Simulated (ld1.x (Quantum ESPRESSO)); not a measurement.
**A PAW potential for cadmium, from input to tests**

Task: generate the file, and judge it by its errors in other configurations, its logarithmic derivatives, its ghosts and its cutoff.

Program: ld1.x (Quantum ESPRESSO) 7.5. Reference atom: PBEsol, scalar-relativistic, spherical and spin-unpolarised. All values are calculated.

## Step 1: The design

The settings as typed:

| Property | Result |
| --- | --- |
| element | cadmium (Cd, Z = 48) |
| type | PAW |
| frozen core | [Ar] 3d10 |
| valence charge | 20 |
| reference configuration | 4s2 4p6 4d10 5s2 5p0 |
| partial waves | 4s (bound): rcut 1.15, rcutus 1.35 bohr; 5s (bound): rcut 1.15, rcutus 1.35 bohr; 4p (bound): rcut 1.35, rcutus 1.75 bohr; 5p (bound, empty): rcut 1.35, rcutus 1.75 bohr; 4d (bound): rcut 1.15, rcutus 1.30 bohr; 4d channel at -0.55 Ry: rcut 1.15, rcutus 1.30 bohr |
| local potential | all-electron potential smoothed inside 1.10 bohr (lloc = -1) |
| core correction | Bessel-smoothed model core inside 0.90 bohr |
| augmentation charge | PSQ, inside the norm-conserving radii |

An earlier all-electron run gives the scale for the radii.

All-electron outer shells of the reference configuration (PBEsol, scalar-relativistic, ld1.x):

```
shell  level (eV)  outermost node (bohr)  outermost maximum (bohr)
   3p     -600.98                   0.14                      0.32
   3d     -393.64                      –                      0.27
   4s     -105.81                   0.43                      0.79
   4p      -66.89                   0.43                      0.84
   4d      -11.73                   0.42                      0.98
   5s       -5.70                   1.07                      2.32
   5p       -1.14                   1.20                      3.29
```

## Step 2: The generation run

Contents of Cd.in:

```
 &input
   title='Cd', zed=48., rel=1, dft='PBESOL', iswitch=3,
   config='[Kr] 4d10 5s2 5p0',
   nld=3, rlderiv=1.90, eminld=-10.0, emaxld=5.0, deld=0.04
 /
 &inputp
   pseudotype=3, lpaw=.true., tm=.true., lloc=-1, rcloc=1.10,
   nlcc=.true., new_core_ps=.true., rcore=0.90,
   which_augfun='PSQ', rmatch_augfun_nc=.true.,
   file_pseudopw='Cd.UPF', file_wfcaegen='ae.wfc', file_wfcncgen='nc.wfc', file_beta='beta', file_chi='chi', file_wfcusgen='us.wfc'
 /
6
4S  1  0   2.00   0.00  1.15  1.35  0.0
5S  2  0   2.00   0.00  1.15  1.35  0.0
4P  2  1   6.00   0.00  1.35  1.75  0.0
5P  3  1   0.00   0.00  1.35  1.75  0.0
4D  3  2  10.00   0.00  1.15  1.30  0.0
4D  3  2   0.00  -0.55  1.15  1.30  0.0
 &test
   configts(1)='4s2 4p6 4d10 5s2 5p0'
 /
```

The run is started by

```
ld1.x < Cd.in > Cd.out
```

Output in Cd.out (without the banner and most projector matrices):

```text
     Program LD1 v.7.5
     --------------------------- All-electron run ----------------------------

     Cd
     scalar relativistic calculation

     atomic number is 48.00
     dft =PBESOL   lsd =0 sic =0 latt =0  beta=0.20 tr2=1.0E-14
     Exchange-correlation= PBESOL
                           (   1   4  10   8   0   0   0)
     mesh =1239 r(mesh) =  99.86297 a.u. xmin = -7.00 dx = 0.01250
     1 Ry =  13.60569312 eV, c = 137.03599908

     n l     nl                  e(Ry)          e(Ha)          e(eV)
     1 0     1S 1( 2.00)     -1948.5419      -974.2710    -26511.2638
     2 0     2S 1( 2.00)      -289.3024      -144.6512     -3936.1598
     2 1     2P 1( 6.00)      -259.6343      -129.8172     -3532.5047
     3 0     3S 1( 2.00)       -53.9019       -26.9510      -733.3728
     3 1     3P 1( 6.00)       -44.1715       -22.0857      -600.9833
     4 0     4S 1( 2.00)        -7.7767        -3.8884      -105.8080
     4 1     4P 1( 6.00)        -4.9165        -2.4583       -66.8930
     3 2     3D 1(10.00)       -28.9323       -14.4661      -393.6440
     4 2     4D 1(10.00)        -0.8621        -0.4310       -11.7294
     5 0     5S 1( 2.00)        -0.4189        -0.2095        -5.6996
     5 1     5P 1( 0.00)        -0.0840        -0.0420        -1.1428

     final scf error:  6.7E-15 reached in  29 iterations

     Etot =  -11184.104612 Ry,   -5592.052306 Ha, -152167.495206 eV

     Ekin =   11637.178149 Ry,    5818.589075 Ha,  158331.874715 eV
     Encl =  -27047.275455 Ry,  -13523.637727 Ha, -367996.929648 eV
     Eh   =    4529.329114 Ry,    2264.664557 Ha,   61624.661972 eV
     Exc  =    -303.336420 Ry,    -151.668210 Ha,   -4127.102245 eV

     normalization and overlap integrals

     s(1S/1S) =  1.000000  <r> =   0.0304  <r2> =    0.0013  r(max) =   0.0196
     s(2S/2S) =  1.000000  <r> =   0.1317  <r2> =    0.0204  r(max) =   0.1112
     s(2P/2P) =  1.000000  <r> =   0.1149  <r2> =    0.0161  r(max) =   0.0888
     s(3S/3S) =  1.000000  <r> =   0.3586  <r2> =    0.1470  r(max) =   0.3259
     s(3P/3P) =  1.000000  <r> =   0.3573  <r2> =    0.1482  r(max) =   0.3178
     s(4S/4S) =  1.000000  <r> =   0.8789  <r2> =    0.8756  r(max) =   0.7916
     s(4P/4P) =  1.000000  <r> =   0.9602  <r2> =    1.0571  r(max) =   0.8427
     s(3D/3D) =  1.000000  <r> =   0.3348  <r2> =    0.1334  r(max) =   0.2668
     s(4D/4D) =  1.000000  <r> =   1.2908  <r2> =    2.0377  r(max) =   0.9790
     s(5S/5S) =  1.000000  <r> =   2.8796  <r2> =    9.6109  r(max) =   2.3194
     s(5P/5P) =  1.000000  <r> =   4.5063  <r2> =   24.6582  r(max) =   3.2914

     ------------------------ End of All-electron run ------------------------

     --------------------- Generating PAW atomic setup --------------------

      Generating local potential from pseudized AE potential:
      Matching radius rcloc =   1.1000

      Local pseudo, rcloc= 1.109 Estimated cut-off energy=    20.51 Ry

      Computing core charge for nlcc:

       r > 0.91 : true rho core
      Core charge pseudized with two Bessel functions
      Integrated core pseudo-charge :   2.79
      Wfc-us  4S rcutus= 1.355  Estimated cut-off energy=    29.65 Ry
      Wfc-us  5S rcutus= 1.355  Estimated cut-off energy=    58.91 Ry
      Wfc-us  4P rcutus= 1.740  Estimated cut-off energy=    28.86 Ry
      Wfc-us  5P rcutus= 1.740  Estimated cut-off energy=    53.99 Ry
      Wfc-us  4D rcutus= 1.289  Estimated cut-off energy=    68.84 Ry
      Wfc-us  4D rcutus= 1.289  Estimated cut-off energy=    69.75 Ry

     Required augmentation: PSQ   radius:    1.750000

     Q pseudized with Bessel functions
     Expected ecutrho=     313.6667 due to l1=  2   l2=  2

     Estimated PAW energy = -600.863461 Ryd

     The PAW screened D coefficients
    23.56312     8.86877     0.00000     0.00000     0.00000     0.00000
     8.86877     3.25449     0.00000     0.00000     0.00000     0.00000
     0.00000     0.00000    -0.45630     2.21981     0.00000     0.00000
     0.00000     0.00000     2.21981     1.31374     0.00000     0.00000
     0.00000     0.00000     0.00000     0.00000     0.45582     0.30439
     0.00000     0.00000     0.00000     0.00000     0.30439     0.20358

     The PAW descreened D coefficients (US)
     2.39219    -0.00688     0.00000     0.00000     0.00000     0.00000
    -0.00688    -1.10379     0.00000     0.00000     0.00000     0.00000
     0.00000     0.00000     6.63023     0.13820     0.00000     0.00000
     0.00000     0.00000     0.13820    -2.36614     0.00000     0.00000
     0.00000     0.00000     0.00000     0.00000     1.72748     1.15979
     0.00000     0.00000     0.00000     0.00000     1.15979     0.77933

     ------------------- End of pseudopotential generation -------------------

     [... the all-electron block is printed once more ...]


     Computing logarithmic derivative in   1.91089
     Computing logarithmic derivative in   1.91089
     Computing the partial wave expansion
     R is outside the sphere for l=    0 j= 0.00
     R is outside the sphere for l=    0 j= 0.00
     R is outside the sphere for l=    1 j= 0.00
     R is outside the sphere for l=    1 j= 0.00
     R is outside the sphere for l=    2 j= 0.00
     R is outside the sphere for l=    2 j= 0.00

     ---------------------- Testing the pseudopotential ----------------------

     Cd
     scalar relativistic calculation

     atomic number is 48.00   valence charge is 20.00
     dft = SLA  PW   PSX  PSC   lsd =0 sic =0 latt =0  beta=0.20 tr2=1.0E-14
     mesh =1239 r(mesh) =  99.86297 xmin = -7.00 dx = 0.01250

     n l     nl             e AE (Ry)        e PS (Ry)    De AE-PS (Ry)
     1 0     4S   1( 2.00)       -7.77674       -7.77667       -0.00008
     2 1     4P   1( 6.00)       -4.91654       -4.91647       -0.00007
     3 2     4D   1(10.00)       -0.86209       -0.86205       -0.00005
     2 0     5S   1( 2.00)       -0.41891       -0.41890       -0.00002
     3 1     5P   1( 0.00)       -0.08400       -0.08400        0.00000

     eps = 8.6E-15  iter = 18

     Etot =  -11184.104612 Ry,   -5592.052306 Ha, -152167.495206 eV
     Etotps =  -600.863514 Ry,    -300.431757 Ha,   -8175.164585 eV

     Ekin =     445.643941 Ry,     222.821970 Ha,    6063.294701 eV
     Encl =   -1034.415991 Ry,    -517.207996 Ha,  -14073.946542 eV
     Ehrt =     291.244978 Ry,     145.622489 Ha,    3962.589797 eV
     Ecxc =    -303.336442 Ry,    -151.668221 Ha,   -4127.102541 eV
     (Ecc =      -5.711605 Ry,      -2.855803 Ha,     -77.710347 eV)

     ---------------------- End of pseudopotential test ----------------------
```

Run time: 2.4 s. Hardware: 1 thread of Neoverse-V1, shared host. (Generation and the later configuration tests together.)

All-electron and pseudo partial waves u(r) = r·R(r), from the program's wave files:

```csv
r (bohr),5p AE,5p PS,5s AE,5s PS
0.088,0.0630,0.0212,-0.1249,-0.1597
0.175,-0.0575,0.0803,0.0641,-0.3026
0.262,-0.1103,0.1680,0.1876,-0.4179
0.350,-0.0660,0.2714,0.1119,-0.4972
0.438,0.0183,0.3731,-0.0463,-0.5343
0.525,0.0970,0.4563,-0.1868,-0.5298
0.612,0.1511,0.5100,-0.2708,-0.4890
0.700,0.1766,0.5268,-0.2932,-0.4184
0.788,0.1760,0.5040,-0.2635,-0.3276
0.875,0.1556,0.4469,-0.1988,-0.2267
0.962,0.1218,0.3636,-0.1132,-0.1221
1.050,0.0791,0.2640,-0.0171,-0.0180
1.138,0.0321,0.1604,0.0804,0.0814
1.225,-0.0159,0.0638,0.1728,0.1733
1.312,-0.0633,-0.0207,0.2581,0.2581
1.400,-0.1095,-0.0913,0.3354,0.3354
1.487,-0.1528,-0.1471,0.4025,0.4025
1.575,-0.1935,-0.1926,0.4607,0.4607
1.662,-0.2306,-0.2306,0.5090,0.5090
1.750,-0.2650,-0.2650,0.5494,0.5494
1.838,-0.2962,-0.2962,0.5818,0.5818
1.925,-0.3241,-0.3241,0.6069,0.6069
2.012,-0.3491,-0.3491,0.6257,0.6257
2.100,-0.3717,-0.3717,0.6392,0.6392
2.188,-0.3918,-0.3918,0.6476,0.6476
2.275,-0.4093,-0.4093,0.6517,0.6517
```

## Step 3: Transferability test

Contents of Cd.test.in:

```
 &input
   title='Cd', zed=48., rel=1, dft='PBESOL', iswitch=2,
   config='[Kr] 4d10 5s2 5p0'
 /
 &test
   file_pseudo='Cd.UPF', nconf=8,
   configts(1)='4s2 4p6 4d10 5s2 5p0',
   configts(2)='4s2 4p6 4d10 5s1 5p0',
   configts(3)='4s2 4p6 4d10 5s0 5p0',
   configts(4)='4s2 4p6 4d9 5s0 5p0',
   configts(5)='4s2 4p6 4d9 5s2 5p0',
   configts(6)='4s2 4p6 4d10 5s0 5p1',
   configts(7)='4s1 4p6 4d10 5s2 5p0',
   configts(8)='4s2 4p6 4d8 5s0 5p0'
 /
```

The run is started by

```
ld1.x < Cd.test.in > Cd.test.out
```

Cd.test.out, the pseudopotential blocks:

```text
     ---------------------- Testing the pseudopotential ----------------------

     Cd
     scalar relativistic calculation

     atomic number is 48.00   valence charge is 20.00
     dft =SLA  PW   PSX  PSC   lsd =0 sic =0 latt =0  beta=0.20 tr2=1.0E-14
     mesh =1239 r(mesh) =  99.86297 xmin = -7.00 dx = 0.01250

     n l     nl             e AE (Ry)        e PS (Ry)    De AE-PS (Ry)
     1 0     4S   1( 2.00)       -7.77674       -7.77667       -0.00008
     2 1     4P   1( 6.00)       -4.91654       -4.91647       -0.00007
     3 2     4D   1(10.00)       -0.86209       -0.86205       -0.00005
     2 0     5S   1( 2.00)       -0.41891       -0.41890       -0.00002
     3 1     5P   1( 0.00)       -0.08400       -0.08400        0.00000

     eps = 6.1E-15  iter = 10

     Etot =  -11184.104612 Ry,   -5592.052306 Ha, -152167.495206 eV
     Etotps =  -600.863516 Ry,    -300.431758 Ha,   -8175.164610 eV

     Ekin =     445.643937 Ry,     222.821968 Ha,    6063.294648 eV
     Encl =   -1034.415990 Ry,    -517.207995 Ha,  -14073.946524 eV
     Ehrt =     291.244979 Ry,     145.622489 Ha,    3962.589807 eV
     Ecxc =    -303.336442 Ry,    -151.668221 Ha,   -4127.102541 eV
     (Ecc =      -5.711605 Ry,      -2.855803 Ha,     -77.710347 eV)

     ---------------------- End of pseudopotential test ----------------------

     ---------------------- Testing the pseudopotential ----------------------

     Cd
     [...]
     n l     nl             e AE (Ry)        e PS (Ry)    De AE-PS (Ry)
     1 0     4S   1( 2.00)       -8.42722       -8.42865        0.00143
     2 1     4P   1( 6.00)       -5.56824       -5.56939        0.00114
     3 2     4D   1(10.00)       -1.50830       -1.50882        0.00053
     2 0     5S   1( 1.00)       -0.96115       -0.96105       -0.00010
     3 1     5P   1( 0.00)       -0.53706       -0.53716        0.00010

     eps = 8.4E-15  iter = 14

     Etot =  -11183.420454 Ry,   -5591.710227 Ha, -152158.186757 eV
     Etotps =  -600.179291 Ry,    -300.089646 Ha,   -8165.855254 eV
     dEtot_ae =       0.684158 Ry
     dEtot_ps =       0.684225 Ry,   Delta E=      -0.000067 Ry

     [...]
     ---------------------- End of pseudopotential test ----------------------

     ---------------------- Testing the pseudopotential ----------------------

     Cd
     [...]
     n l     nl             e AE (Ry)        e PS (Ry)    De AE-PS (Ry)
     1 0     4S   1( 2.00)       -9.16611       -9.16924        0.00313
     2 1     4P   1( 6.00)       -6.30797       -6.31054        0.00257
     3 2     4D   1(10.00)       -2.23716       -2.23843        0.00127
     2 0     5S   1( 0.00)       -1.56003       -1.55984       -0.00018
     3 1     5P   1( 0.00)       -1.06064       -1.06131        0.00067

     eps = 5.3E-15  iter = 16

     Etot =  -11182.163933 Ry,   -5591.081966 Ha, -152141.090921 eV
     Etotps =  -598.922696 Ry,    -299.461348 Ha,   -8148.758408 eV
     dEtot_ae =       1.940679 Ry
     dEtot_ps =       1.940820 Ry,   Delta E=      -0.000141 Ry

     [...]
     ---------------------- End of pseudopotential test ----------------------

     ---------------------- Testing the pseudopotential ----------------------

     Cd
     [...]
     n l     nl             e AE (Ry)        e PS (Ry)    De AE-PS (Ry)
     1 0     4S   1( 2.00)      -10.38619      -10.37475       -0.01143  !
     2 1     4P   1( 6.00)       -7.51040       -7.50112       -0.00928  !
     3 2     4D   1( 9.00)       -3.36669       -3.36116       -0.00553  !
     2 0     5S   1( 0.00)       -2.36223       -2.36223        0.00000
     3 1     5P   1( 0.00)       -1.76486       -1.76979        0.00493

     eps = 1.8E-15  iter = 16

     Etot =  -11179.371135 Ry,   -5589.685567 Ha, -152103.092966 eV
     Etotps =  -596.131138 Ry,    -298.065569 Ha,   -8110.777326 eV
     dEtot_ae =       4.733477 Ry
     dEtot_ps =       4.732378 Ry,   Delta E=       0.001099 Ry

     [...]
     ---------------------- End of pseudopotential test ----------------------

     ---------------------- Testing the pseudopotential ----------------------

     Cd
     [...]
     n l     nl             e AE (Ry)        e PS (Ry)    De AE-PS (Ry)
     1 0     4S   1( 2.00)       -8.79752       -8.78554       -0.01198  !
     2 1     4P   1( 6.00)       -5.92301       -5.91345       -0.00956  !
     3 2     4D   1( 9.00)       -1.80628       -1.80098       -0.00529  !
     2 0     5S   1( 2.00)       -1.07659       -1.07691        0.00032
     3 1     5P   1( 0.00)       -0.61251       -0.61318        0.00067

     eps = 8.5E-15  iter = 22

     Etot =  -11182.783501 Ry,   -5591.391751 Ha, -152149.520577 eV
     Etotps =  -599.544530 Ry,    -299.772265 Ha,   -8157.218888 eV
     dEtot_ae =       1.321111 Ry
     dEtot_ps =       1.318986 Ry,   Delta E=       0.002125 Ry

     [...]
     ---------------------- End of pseudopotential test ----------------------

     ---------------------- Testing the pseudopotential ----------------------

     Cd
     [...]
     n l     nl             e AE (Ry)        e PS (Ry)    De AE-PS (Ry)
     1 0     4S   1( 2.00)       -8.54768       -8.54956        0.00188
     2 1     4P   1( 6.00)       -5.68887       -5.69019        0.00133
     3 2     4D   1(10.00)       -1.62350       -1.62373        0.00022
     2 0     5S   1( 0.00)       -1.03614       -1.03561       -0.00054
     3 1     5P   1( 1.00)       -0.60057       -0.60049       -0.00008

     eps = 5.8E-15  iter = 10

     Etot =  -11182.990587 Ry,   -5591.495293 Ha, -152152.338119 eV
     Etotps =  -599.749718 Ry,    -299.874859 Ha,   -8160.010613 eV
     dEtot_ae =       1.114025 Ry
     dEtot_ps =       1.113798 Ry,   Delta E=       0.000227 Ry

     [...]
     ---------------------- End of pseudopotential test ----------------------

     ---------------------- Testing the pseudopotential ----------------------

     Cd
     [...]
     n l     nl             e AE (Ry)        e PS (Ry)    De AE-PS (Ry)
     1 0     4S   1( 1.00)       -8.93020       -8.90189       -0.02831  !
     2 1     4P   1( 6.00)       -6.04090       -6.01929       -0.02161  !
     3 2     4D   1(10.00)       -1.88732       -1.87454       -0.01278  !
     2 0     5S   1( 2.00)       -1.08459       -1.08548        0.00089
     3 1     5P   1( 0.00)       -0.61513       -0.61599        0.00086

     eps = 9.6E-15  iter = 22

     Etot =  -11175.769218 Ry,   -5587.884609 Ha, -152054.086397 eV
     Etotps =  -592.538328 Ry,    -296.269164 Ha,   -8061.894661 eV
     dEtot_ae =       8.335394 Ry
     dEtot_ps =       8.325188 Ry,   Delta E=       0.010206 Ry

     [...]
     ---------------------- End of pseudopotential test ----------------------

     ---------------------- Testing the pseudopotential ----------------------

     Cd
     [...]
     n l     nl             e AE (Ry)        e PS (Ry)    De AE-PS (Ry)
     1 0     4S   1( 2.00)      -11.71190      -11.67747       -0.03443  !
     2 1     4P   1( 6.00)       -8.81390       -8.78625       -0.02765  !
     3 2     4D   1( 8.00)       -4.59324       -4.57426       -0.01898  !
     2 0     5S   1( 0.00)       -3.23486       -3.23353       -0.00134
     3 1     5P   1( 0.00)       -2.54879       -2.56444        0.01565  !

     eps = 9.8E-15  iter = 10

     Etot =  -11175.399235 Ry,   -5587.699617 Ha, -152049.052515 eV
     Etotps =  -592.170285 Ry,    -296.085142 Ha,   -8056.887171 eV
     dEtot_ae =       8.705377 Ry
     dEtot_ps =       8.693231 Ry,   Delta E=       0.012146 Ry

     [...]
     ---------------------- End of pseudopotential test ----------------------
```

The tests as a table, with energies relative to 4s2 4p6 4d10 5s2 5p0.

```tsv
valence configuration	charge	ΔE all-electron (eV)	error AE − PS (meV)
4s2 4p6 4d10 5s1 5p0	+1	9.308	-0.9
4s2 4p6 4d10 5s0 5p0	+2	26.404	-1.9
4s2 4p6 4d9 5s0 5p0	+3	64.402	+15
4s2 4p6 4d9 5s2 5p0	+1	17.975	+29
4s2 4p6 4d10 5s0 5p1	+1	15.157	+3.1
4s1 4p6 4d10 5s2 5p0	+1	113.409	+139
4s2 4p6 4d8 5s0 5p0	+4	118.443	+165
```

## Step 4: Does it scatter like the atom?

Taken from the files of the generation run. The phase is arctan(r·u′/u) with u = r·R, unwrapped, with energies in Ry. A pole is an energy at which the radial function vanishes at the test radius. The pseudo phase is shifted by a multiple of π to meet the all-electron one at the reference energy. Levels narrower than the energy grid can be missing from the poles. Left out: s, p, where the overlap operator is not positive , so their phases aren't trusted. The last column is the largest difference on the grid between −1 and +1 Ry.

| channel | radius (bohr) | reference (Ry) | poles AE | poles PS | window around the reference with phases within 0.05 rad (Ry) | largest difference near zero (rad) |
| --- | --- | --- | --- | --- | --- | --- |
| d | 1.91 | -0.86 | -0.03 | -0.03 | below 4.6 | 0.000 |

Phases (rad) along the scan:

| E (Ry) | d AE | d PS |
| --- | --- | --- |
| -10.00 | 1.403 | 1.403 |
| -9.52 | 1.399 | 1.399 |
| -9.04 | 1.394 | 1.394 |
| -8.56 | 1.389 | 1.389 |
| -8.08 | 1.383 | 1.383 |
| -7.60 | 1.377 | 1.377 |
| -7.12 | 1.370 | 1.370 |
| -6.64 | 1.362 | 1.362 |
| -6.16 | 1.353 | 1.353 |
| -5.68 | 1.342 | 1.342 |
| -5.20 | 1.329 | 1.329 |
| -4.72 | 1.315 | 1.314 |
| -4.24 | 1.296 | 1.296 |
| -3.76 | 1.272 | 1.272 |
| -3.28 | 1.239 | 1.239 |
| -2.80 | 1.190 | 1.189 |
| -2.32 | 1.106 | 1.105 |
| -1.84 | 0.922 | 0.922 |
| -1.36 | 0.291 | 0.290 |
| -0.88 | -1.023 | -1.023 |
| -0.40 | -1.446 | -1.446 |
| 0.08 | -1.595 | -1.595 |
| 0.56 | -1.676 | -1.677 |
| 1.04 | -1.735 | -1.736 |
| 1.52 | -1.787 | -1.788 |
| 2.00 | -1.839 | -1.841 |
| 2.48 | -1.899 | -1.901 |
| 2.96 | -1.974 | -1.978 |
| 3.44 | -2.078 | -2.086 |
| 3.92 | -2.237 | -2.254 |
| 4.40 | -2.504 | -2.539 |
| 4.88 | -2.954 | -3.020 |

## Step 5: Plane-wave convergence, by spherical Bessel functions

A separate test, outside the generator: the pseudo-atom's Hamiltonian at the reference potential is diagonalised in spherical Bessel functions j_l(qr) that vanish at 20 bohr, with q² up to the cutoff.

No cutoffs are read. The overlap operator is not positive in s, p (lowest eigenvalue -1.890), so the test is not defined there. The ghost test is not conclusive.

## Step 6: What came out

| quantity | value |
| --- | --- |
| cutoffs | not determined |
| bound ghosts | not determined |
| largest test error (AE − PS) | +165 meV, for 4s2 4p6 4d8 5s0 5p0 |
| largest phase difference near zero energy, channels read | 0.000 rad |
| lowest eigenvalue of the overlap (Bessel basis) | -1.890 (s) |
| density cutoff estimated by the generator | 314 Ry |

In words: The overlap operator is not positive definite in s, p, so a plane-wave run would break down once the basis is large enough. By total energies transferability is fair for so large an energy: the largest error is 165 meV on 118.4 eV, for 4s2 4p6 4d8 5s0 5p0. That test lies far up in energy; among those under 40 eV, nearer to bonding, the largest error is 29 meV. No cutoffs are read. Ghosts could not be judged. Near zero energy the phases of the channels with partial waves that could be evaluated agree within 0.001 rad.
